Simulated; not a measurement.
# Mo12CO: the cost of one run

Computed with an electronic-structure code (DFT PBE+D3(BJ), scalar-relativistic, plane waves, PAW, unless a step's input says otherwise).

The COD entry's cell or inner coordinates are ideal or old and differ from later refinements, so a difference from it is no clean test against experiment.

1 further run of the same task is left out (set aside as unsound or not needed).

**1. The system as given**

Symmetry: Im-3m, No. 229, cubic system. Conventional cell: a = 3.130 Å, b = 3.130 Å, c = 3.130 Å, α = 90.00°, β = 90.00°, γ = 90.00°. Around Mo (site symmetry m-3m) lie 8 Mo at 2.71 Å.

Structure file:

```cif
data_structure
_symmetry_space_group_name_H-M 'Im-3m'
_symmetry_Int_Tables_number 229
_cell_length_a 3.1303
_cell_length_b 3.1303
_cell_length_c 3.1303
_cell_angle_alpha 90.000
_cell_angle_beta 90.000
_cell_angle_gamma 90.000
_cell_volume 30.67
loop_
_atom_site_label
_atom_site_type_symbol
_atom_site_symmetry_multiplicity
_atom_site_Wyckoff_symbol
_atom_site_fract_x
_atom_site_fract_y
_atom_site_fract_z
_atom_site_occupancy
Mo1 Mo 2 a 0.00000 0.00000 0.00000 1
```

This cell was relaxed beforehand with the same method: volume 15.34 Å³/atom, gap on the mesh none (metal).

**4. Setting up the map**

Atoms count from 1 in the order of the input.

CO (O end down) is moved over the surface cell at a fixed height above a rigid substrate; the origin of the map has the adsorbate above Mo9; the height is held at 3.00 Å.

First coordinate, position of O13 along the first surface vector, from above Mo9: 6 values from 0.000 to 0.833, periodic. Second coordinate, position of O13 along the second surface vector, from above Mo9: 6 values from 0.000 to 0.833, periodic.

Nothing else is relaxed. Points are written as (first, second).

The two vectors of the plane (Å): (2.711, 0.000, 0.000); (-0.904, 2.556, 0.000).

(The set-up runs are not shown.)

**5. Point (0/6, 0/6) of the map's two axes**

input.yaml

```yaml
crystal:
  lattice:
    - [5.4217526921, 0.0, 0.0]
    - [-1.8072508974, 5.1116774593, 0.0]
    - [0.0, 0.0, 23.3631157962]
  atoms:
    - { symbol: Mo, position: [0.25, 0.25, 0.1712100404] }
    - { symbol: Mo, position: [0.25, 0.75, 0.1712100404] }
    - { symbol: Mo, position: [0.75, 0.25, 0.1712100404] }
    - { symbol: Mo, position: [0.75, 0.75, 0.1712100404] }
    - { symbol: Mo, position: [0.0, 0.0, 0.2635148499] }
    - { symbol: Mo, position: [0.0, 0.5, 0.2635148499] }
    - { symbol: Mo, position: [0.5, 0.0, 0.2635148499] }
    - { symbol: Mo, position: [0.5, 0.5, 0.2635148499] }
    - { symbol: Mo, position: [0.25, 0.25, 0.3558222229] }
    - { symbol: Mo, position: [0.25, 0.75, 0.3558222229] }
    - { symbol: Mo, position: [0.75, 0.25, 0.3558222229] }
    - { symbol: Mo, position: [0.75, 0.75, 0.3558222229] }
    - { symbol: O, position: [0.25, 0.25, 0.4842297532] }
    - { symbol: C, position: [0.25, 0.25, 0.5334526398] }
basis:
  ecutwfc: 420
kpoints:
  mp_grid: { grid: [5, 5, 1] }
hamiltonian:
  xc: pbe
  pseudopotentials: { kind: paw, paw: { folder: soft_1 } }
  dispersion: d3bj
scf:
  occupations: { method: gaussian, width: 0.1 }
output:
  forces: true
  eigenvalues: true
efield:
  axis: 3
  dipole_correction: true
  ramp_width: 0.04
```

Launch:

```
$ dft run input.yaml --threads 4 --pin off --max-ram 12288MiB --backend cpu --events-out ev --progress --plain --runs-dir out
```

**Question.** How long does this run take on 4 threads of Arm Neoverse V2, shared host, and how much memory does it need?

About 20 s, with a peak of 1.7 GiB.
